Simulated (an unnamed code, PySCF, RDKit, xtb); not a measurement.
# AlSi2NH8O2: ranking a sample of isomers, part 2 of 3

Which of a sample of isomers of AlSi2NH8O2 is the most stable in the gas at 298.15 K, and what are its properties? The sample is small against all isomers, and the most stable one of this formula need not be in it.

xtb, the unnamed code and PySCF; isolated molecules. Earlier steps stand in the parts before.

## Step 7: Are they minima? Harmonic frequencies

The lowest few go on as finalists. In this search the thermal terms come from GFN2-xTB at its own nearest minimum. The first, c582c:

start.xyz

```xyz
14
c582c
Al     1.251745     0.033998    -1.211920
N      1.765624    -0.917213    -2.595161
O      1.143329    -0.688502     0.314746
O      0.866471     1.670099    -1.409889
Si     0.944425    -1.096541     1.893238
Si     0.433071     3.248881    -1.277670
H      2.013016    -1.898422    -2.559967
H      1.854631    -0.561153    -3.538826
H      0.207835    -0.025259     2.633681
H      2.273101    -1.296489     2.549492
H      0.164420    -2.367368     2.003758
H      0.082440     3.590735     0.136127
H     -0.754299     3.533956    -2.140588
H      1.558465     4.132573    -1.711564
```

Started as:

```bash
$ xtb start.xyz --gfn 2 --ohess tight
```

The program printed, shortened:

```text
[...]
         ::                     SUMMARY                     ::
         :::::::::::::::::::::::::::::::::::::::::::::::::::::
         :: total energy             -19.922186251609 Eh    ::
         :: gradient norm              0.000149229162 Eh/a0 ::
         :: HOMO-LUMO gap              3.734391238714 eV    ::
         ::.................................................::
         :: SCC energy               -20.086571367184 Eh    ::
         :: -> isotropic ES            0.121266955007 Eh    ::
         :: -> anisotropic ES          0.005478378172 Eh    ::
         :: -> anisotropic XC         -0.000901127690 Eh    ::
         :: -> dispersion             -0.008631940980 Eh    ::
         :: repulsion energy           0.164385115574 Eh    ::
         :: add. restraining           0.000000000000 Eh    ::
         :: total charge               0.000000000000 e     ::
         :::::::::::::::::::::::::::::::::::::::::::::::::::::
[...]
          | TOTAL ENERGY              -19.922186251609 Eh   |
          | TOTAL ENTHALPY            -19.829425895005 Eh   |
          | TOTAL FREE ENERGY         -19.881380573542 Eh   |
          | GRADIENT NORM               0.000149218664 Eh/α |
[...]
```

## Step 8: Zero-point energy and free-energy terms

As xtb prints them, at 298.15 K, with its own treatment of low modes:

```
label                         SMILES     spin  lowest mode (cm⁻¹)  zero-point (kcal/mol)  G − E (kcal/mol)
c582c  [NH2][Al]([O][SiH3])[O][SiH3]  singlet                  11                   50.0              25.6
c186c       N[SiH2][O][AlH][O][SiH3]  singlet                  9i                   50.6              26.5
c186d       N[SiH2][O][AlH][O][SiH3]  singlet                  7i                   50.6              26.7
c971b     [NH2][AlH][O][SiH2]O[SiH3]  singlet                  57                   50.0              27.0
```

c186c, c186d keep an imaginary mode, a small one that points to a nearly free motion; the harmonic terms are rough for it.

## Step 9: Last filter: a higher level

Single points at CCSD(T)/def2-SVP + MP2/def2-TZVPP - MP2/def2-SVP on the refined geometries decide the order.

c582c, CCSD(T)/def2-SVP:

input.yaml

```yaml
crystal:
  periodic: [false, false, false]
  atoms:
    - {symbol: Al, position_ang: [1.251745, 0.033998, -1.211920]}
    - {symbol: "N", position_ang: [1.765624, -0.917213, -2.595161]}
    - {symbol: O, position_ang: [1.143329, -0.688502, 0.314746]}
    - {symbol: O, position_ang: [0.866471, 1.670099, -1.409889]}
    - {symbol: Si, position_ang: [0.944425, -1.096541, 1.893238]}
    - {symbol: Si, position_ang: [0.433071, 3.248881, -1.277670]}
    - {symbol: H, position_ang: [2.013016, -1.898422, -2.559967]}
    - {symbol: H, position_ang: [1.854631, -0.561153, -3.538826]}
    - {symbol: H, position_ang: [0.207835, -0.025259, 2.633681]}
    - {symbol: H, position_ang: [2.273101, -1.296489, 2.549492]}
    - {symbol: H, position_ang: [0.164420, -2.367368, 2.003758]}
    - {symbol: H, position_ang: [0.082440, 3.590735, 0.136127]}
    - {symbol: H, position_ang: [-0.754299, 3.533956, -2.140588]}
    - {symbol: H, position_ang: [1.558465, 4.132573, -1.711564]}
basis:
  gaussian:
    orbitals: def2-SVP
correlation:
  method: ccsd_t
  frozen_orbitals: {H: 0, O: 1, "N": 1, Si: 5, Al: 5}
total_charge: 0
```

Started as:

```bash
$ dft run input.yaml --threads 2 --pin off --max-ram 6090MiB --events-out events.jsonl --progress --plain --runs-dir runs
```

The program printed, shortened:

```text
Warning: RAYON_NUM_THREADS=2 ignored (pool sized by the plan → 2); use --threads N
Functional definition: HF
  name "HF"
[...]
1296 factors; integrals over basis functions are off by at most 1.1e-3 eV
[...]
mean field -27985.48635288 eV, -1028.4476542245 hartree, gradient 1.1e-6 eV, S^2 0.000000; 0 other end points of the search recorded, 0 dependent functions left out
18 core orbitals not correlated: weight in the atoms' cores, before any rotation towards them, 1.000 or more for the frozen orbitals, at most 0.000 for the correlated occupied ones
reference -27985.48635288 eV, -1028.4476542245 hartree; 18, 18 occupied and 100, 100 virtual orbitals, 1296 factors
second order -21.52583508 eV of doubles, -0.00000000 eV of singles
cycle   1  -22.38282488 eV  change   -8.6e-1 eV  update   1.2e-1
[...]
cycle   8  -23.16694867 eV  change    3.8e-5 eV  update   4.1e-5
perturbative correction -0.49883774 eV, -0.0183319488 hartree
Total energy: -28009.15213929 eV, -1029.3173558336 hartree
```

Run time: 34 s. Hardware: 2 threads of Arm Neoverse V1, shared host; peak memory 0.84 GiB.

## Step 10: c582c at MP2/def2-TZVPP

Edit input.yaml of step 9 so:

```diff
@@ -4,3 +4,3 @@
     - {symbol: Al, position_ang: [1.251745, 0.033998, -1.211920]}
-    - {symbol: "N", position_ang: [1.765624, -0.917213, -2.595161]}
+    - {symbol: N, position_ang: [1.765624, -0.917213, -2.595161]}
     - {symbol: O, position_ang: [1.143329, -0.688502, 0.314746]}
@@ -18,7 +18,4 @@
 basis:
-  gaussian:
-    orbitals: def2-SVP
-correlation:
-  method: ccsd_t
-  frozen_orbitals: {H: 0, O: 1, "N": 1, Si: 5, Al: 5}
+  gaussian: {orbitals: def2-TZVPP}
+correlation: {method: mp2, frozen_orbitals: {H: 0, O: 1, "N": 1, Si: 5, Al: 5}}
 total_charge: 0
```

Started as:

```bash
$ dft run input.yaml --threads 2 --pin off --max-ram 6090MiB --events-out events.jsonl --progress --plain --runs-dir runs
```

The program printed, shortened:

```text
Warning: RAYON_NUM_THREADS=2 ignored (pool sized by the plan → 2); use --threads N
[... 2 set-up lines as earlier in the session ...]
[...]
1935 factors; integrals over basis functions are off by at most 1.1e-3 eV
[...]
mean field -28000.79525320 eV, -1029.0102459345 hartree, gradient 9.8e-7 eV, S^2 0.000000; 0 other end points of the search recorded, 0 dependent functions left out
18 core orbitals not correlated: weight in the atoms' cores, before any rotation towards them, 1.000 or more for the frozen orbitals, at most 0.000 for the correlated occupied ones
reference -28000.79525320 eV, -1029.0102459345 hartree; 18, 18 occupied and 295, 295 virtual orbitals, 1935 factors
second order -27.38805561 eV of doubles, -0.00000000 eV of singles
Total energy: -28028.18330881 eV, -1030.0167384138 hartree
```

It took 19 s on 2 threads of Arm Neoverse V1, shared host; peak memory 0.97 GiB.

## Step 11: c186c at CCSD(T)/def2-SVP

input.yaml

```yaml
crystal:
  periodic: [false, false, false]
  atoms:
    - {symbol: Al, position_ang: [2.137189, 0.888745, 1.237679]}
    - {symbol: N, position_ang: [0.555787, -0.665238, -1.866000]}
    - {symbol: O, position_ang: [2.284215, -0.577143, 0.395757]}
    - {symbol: O, position_ang: [1.040463, 2.055964, 0.664338]}
    - {symbol: Si, position_ang: [1.743361, -1.456974, -0.904556]}
    - {symbol: Si, position_ang: [-0.098118, 2.612537, -0.388583]}
    - {symbol: H, position_ang: [0.784469, 0.009176, -2.585466]}
    - {symbol: H, position_ang: [-0.428708, -0.650100, -1.630853]}
    - {symbol: H, position_ang: [1.128181, -2.707893, -0.377495]}
    - {symbol: H, position_ang: [2.915671, -1.731177, -1.782866]}
    - {symbol: H, position_ang: [2.988473, 1.176418, 2.520483]}
    - {symbol: H, position_ang: [-1.300765, 1.721207, -0.405555]}
    - {symbol: H, position_ang: [-0.533437, 3.979755, 0.023332]}
    - {symbol: H, position_ang: [0.446108, 2.692876, -1.780752]}
basis:
  gaussian: {orbitals: def2-SVP}
correlation: {method: ccsd_t, frozen_orbitals: {H: 0, O: 1, "N": 1, Si: 5, Al: 5}}
```

Started as:

```bash
$ dft run input.yaml --threads 2 --pin off --max-ram 6090MiB --events-out events.jsonl --progress --plain --runs-dir runs
```

The program printed, shortened:

```text
Warning: RAYON_NUM_THREADS=2 ignored (pool sized by the plan → 2); use --threads N
[... 2 set-up lines as earlier in the session ...]
[...]
1299 factors; integrals over basis functions are off by at most 1.1e-3 eV
[...]
mean field -27985.12002616 eV, -1028.4341919656 hartree, gradient 2.9e-6 eV, S^2 0.000000; 0 other end points of the search recorded, 0 dependent functions left out
18 core orbitals not correlated: weight in the atoms' cores, before any rotation towards them, 1.000 or more for the frozen orbitals, at most 0.000 for the correlated occupied ones
reference -27985.12002616 eV, -1028.4341919656 hartree; 18, 18 occupied and 100, 100 virtual orbitals, 1299 factors
second order -21.63596911 eV of doubles, -0.00000000 eV of singles
cycle   1  -22.44687967 eV  change   -8.1e-1 eV  update   1.2e-1
[...]
cycle   9  -23.24760647 eV  change   -1.4e-5 eV  update   1.7e-5
perturbative correction -0.52357593 eV, -0.0192410605 hartree
Total energy: -28008.89120856 eV, -1029.3077668061 hartree
```

It took 34 s on 2 threads of Arm Neoverse V1, shared host; peak memory 0.86 GiB.

## Step 12: The ranking

Energies in kcal/mol from c582c; G adds the thermal terms to the CCSD(T)/def2-SVP + MP2/def2-TZVPP - MP2/def2-SVP energy. The columns left of the relaxed level are at the tight-binding geometries.

```
label                         SMILES     spin  GFN2-xTB  HF/STO-3G  r2SCAN-D4/def2-SVP  PBE0-D4/def2-SVP  HF/def2-SVP  MP2/def2-SVP  CCSD(T)/def2-SVP + MP2/def2-TZVPP - MP2/def2-SVP    G  share at equilibrium     T1
c582c  [NH2][Al]([O][SiH3])[O][SiH3]  singlet       0.0        0.0                 0.0               0.0          0.0           0.0                                               0.0  0.0               100.0 %  0.012
c186c       N[SiH2][O][AlH][O][SiH3]  singlet      -7.7       14.2                10.2               4.5          8.4           5.9                                               5.2  6.1               < 0.1 %  0.013
c186d       N[SiH2][O][AlH][O][SiH3]  singlet      -7.8       13.5                 9.7               5.7          6.8           6.6                                               5.7  6.8               < 0.1 %  0.013
c971b     [NH2][AlH][O][SiH2]O[SiH3]  singlet      -3.1       11.2                10.5               7.5         10.0           8.8                                               6.4  7.8               < 0.1 %  0.013
```

Lowest found: c582c, `[NH2][Al]([O][SiH3])[O][SiH3]`, a singlet. Bond lengths: Al1–N2 1.756 Å, Al1–O3 1.692 Å, Al1–O4 1.692 Å, O3–Si5 1.642 Å, O4–Si6 1.643 Å, N2–H7 1.013 Å, N2–H8 1.013 Å, Si5–H9 1.496 Å, Si5–H10 1.495 Å, Si5–H11 1.495 Å, Si6–H12 1.496 Å, Si6–H13 1.495 Å, Si6–H14 1.495 Å. Some angles: N2–Al1–O3 119.9°, N2–Al1–O4 119.9°, O3–Al1–O4 120.2°, Al1–O3–Si5 168.7°, Al1–O4–Si6 168.5°, Al1–N2–H7 124.7°, Al1–N2–H8 124.7°, O3–Si5–H9 110.9°, O3–Si5–H10 110.3°, O3–Si5–H11 110.2°.

```xyz
14

Al    1.2517    0.0340   -1.2119
N     1.7656   -0.9172   -2.5952
O     1.1433   -0.6885    0.3147
O     0.8665    1.6701   -1.4099
Si    0.9444   -1.0965    1.8932
Si    0.4331    3.2489   -1.2777
H     2.0130   -1.8984   -2.5600
H     1.8546   -0.5612   -3.5388
H     0.2078   -0.0253    2.6337
H     2.2731   -1.2965    2.5495
H     0.1644   -2.3674    2.0038
H     0.0824    3.5907    0.1361
H    -0.7543    3.5340   -2.1406
H     1.5585    4.1326   -1.7116
```

## Step 13: Density, orbitals and dipole (PBE0/def2-SVPD)

input.yaml

```yaml
crystal:
  periodic: [false, false, false]
  atoms:
    - {symbol: Al, position_ang: [1.251745, 0.033998, -1.211920]}
    - {symbol: N, position_ang: [1.765624, -0.917213, -2.595161]}
    - {symbol: O, position_ang: [1.143329, -0.688502, 0.314746]}
    - {symbol: O, position_ang: [0.866471, 1.670099, -1.409889]}
    - {symbol: Si, position_ang: [0.944425, -1.096541, 1.893238]}
    - {symbol: Si, position_ang: [0.433071, 3.248881, -1.277670]}
    - {symbol: H, position_ang: [2.013016, -1.898422, -2.559967]}
    - {symbol: H, position_ang: [1.854631, -0.561153, -3.538826]}
    - {symbol: H, position_ang: [0.207835, -0.025259, 2.633681]}
    - {symbol: H, position_ang: [2.273101, -1.296489, 2.549492]}
    - {symbol: H, position_ang: [0.164420, -2.367368, 2.003758]}
    - {symbol: H, position_ang: [0.082440, 3.590735, 0.136127]}
    - {symbol: H, position_ang: [-0.754299, 3.533956, -2.140588]}
    - {symbol: H, position_ang: [1.558465, 4.132573, -1.711564]}
basis:
  gaussian:
    orbitals: def2-SVPD
hamiltonian:
  xc: pbe0
output:
  forces: true
  orbitals: {seedname: orbitals}
```

Started as:

```bash
$ dft run input.yaml --threads 2 --pin off --max-ram 6090MiB --events-out events.jsonl --progress --plain --runs-dir runs
```

The program printed, shortened:

```text
Warning: RAYON_NUM_THREADS=2 ignored (pool sized by the plan → 2); use --threads N
[... 2 set-up lines as earlier in the session ...]
[...]
1792 factors; their error is unknown
[...]
mean field -28045.77907502 eV, -1030.6633708951 hartree, gradient 8.0e-5 eV, S^2 0.000000; 0 other end points of the search recorded, 0 dependent functions left out
[...]
reference -28045.77912893 eV, -1030.6633728762 hartree; 36, 36 occupied and 166, 166 virtual orbitals, 1792 factors
[...]
Atom 9 at     2.273101    -1.296489     2.549492 Å, force    -0.003453     0.009751    -0.044817 eV/Å
Atom 10 at     0.164420    -2.367368     2.003758 Å, force     0.011626     0.015677    -0.039700 eV/Å
Atom 11 at     0.082440     3.590735     0.136127 Å, force     0.011111    -0.032438    -0.014384 eV/Å
Atom 12 at    -0.754299     3.533956    -2.140588 Å, force     0.019449    -0.041421     0.000134 eV/Å
Atom 13 at     1.558465     4.132573    -1.711564 Å, force     0.003879    -0.044885    -0.003188 eV/Å
Dipole moment:     0.088119    -0.162892    -0.237091 e Å
```

It took 13 s on 2 threads of Arm Neoverse V1, shared host; peak memory 0.69 GiB.

## Step 14: Electronic excitations (TD-PBE0/def2-SVPD)

An in-house driver calls PySCF's response routines at TD-PBE0/def2-SVPD; it has no typed input.

The program printed:

```text
coarse grid: 13072 points
cycle   1  E = -1030.2879576684  dE =  2.521e-01  |g| = 1.106e+00  |ddm| = 6.342e+00
cycle   2  E = -1029.7822200014  dE =  5.057e-01  |g| = 1.916e+00  |ddm| = 3.624e+00
cycle   3  E = -1030.5202232770  dE = -7.380e-01  |g| = 1.243e-01  |ddm| = 2.174e+00
cycle   4  E = -1030.5219154656  dE = -1.692e-03  |g| = 9.193e-02  |ddm| = 3.042e-01
cycle   5  E = -1030.5237668487  dE = -1.851e-03  |g| = 6.672e-03  |ddm| = 1.094e-01
cycle   6  E = -1030.5237801098  dE = -1.326e-05  |g| = 8.931e-04  |ddm| = 2.316e-02
cycle   7  E = -1030.5237803236  dE = -2.138e-07  |g| = 2.003e-04  |ddm| = 2.541e-03
final grid: 112128 points
cycle   8  E = -1030.6634652251  dE = -5.900e-06  |g| = 9.935e-03  |ddm| = 1.154e-01
cycle   9  E = -1030.6634298993  dE =  3.533e-05  |g| = 1.666e-02  |ddm| = 2.803e-02
cycle  10  E = -1030.6634845910  dE = -5.469e-05  |g| = 3.439e-04  |ddm| = 1.817e-02
cycle  11  E = -1030.6634846101  dE = -1.915e-08  |g| = 2.161e-04  |ddm| = 7.555e-04
cycle  12  E = -1030.6634846198  dE = -9.736e-09  |g| = 2.852e-05  |ddm| = 2.511e-04
cycle  13  E = -1030.6634846201  dE = -2.378e-10  |g| = 4.125e-06  |ddm| = 6.629e-05
converged SCF energy = -1030.6634846201

Static polarisability (au): isotropic 90.338, principal 80.425 92.754 97.835

Singlet excitations
state   eV       nm        f      main configurations
  1   5.6035    221.3   0.03733   H->L 0.97
  2   6.5609    189.0   0.00573   H-1->L 0.95
  3   6.6640    186.1   0.00000   H-2->L 0.94
  4   6.8774    180.3   0.00347   H-3->L 0.91
  5   6.9747    177.8   0.01868   H-4->L 0.88
  6   7.2355    171.4   0.01128   H->L+3 0.51, H->L+2 0.30, H->L+6 0.08
  7   7.3622    168.4   0.00001   H->L+1 0.91
  8   7.6034    163.1   0.12257   H->L+4 0.96

Triplet excitations (Tamm-Dancoff, eV): 5.2687 6.3528 6.4575
```

Hardware: 2 threads of Arm Neoverse V1, shared host.

The roots found:

```
excited state  energy (eV)  strength
            1        5.604    0.0373
            2        6.561    0.0057
            3        6.664    0.0000
            4        6.877    0.0035
            5        6.975    0.0187
            6        7.236    0.0113
            7        7.362    0.0000
            8        7.603    0.1226
```

(Part 2 of 3 ends here.)
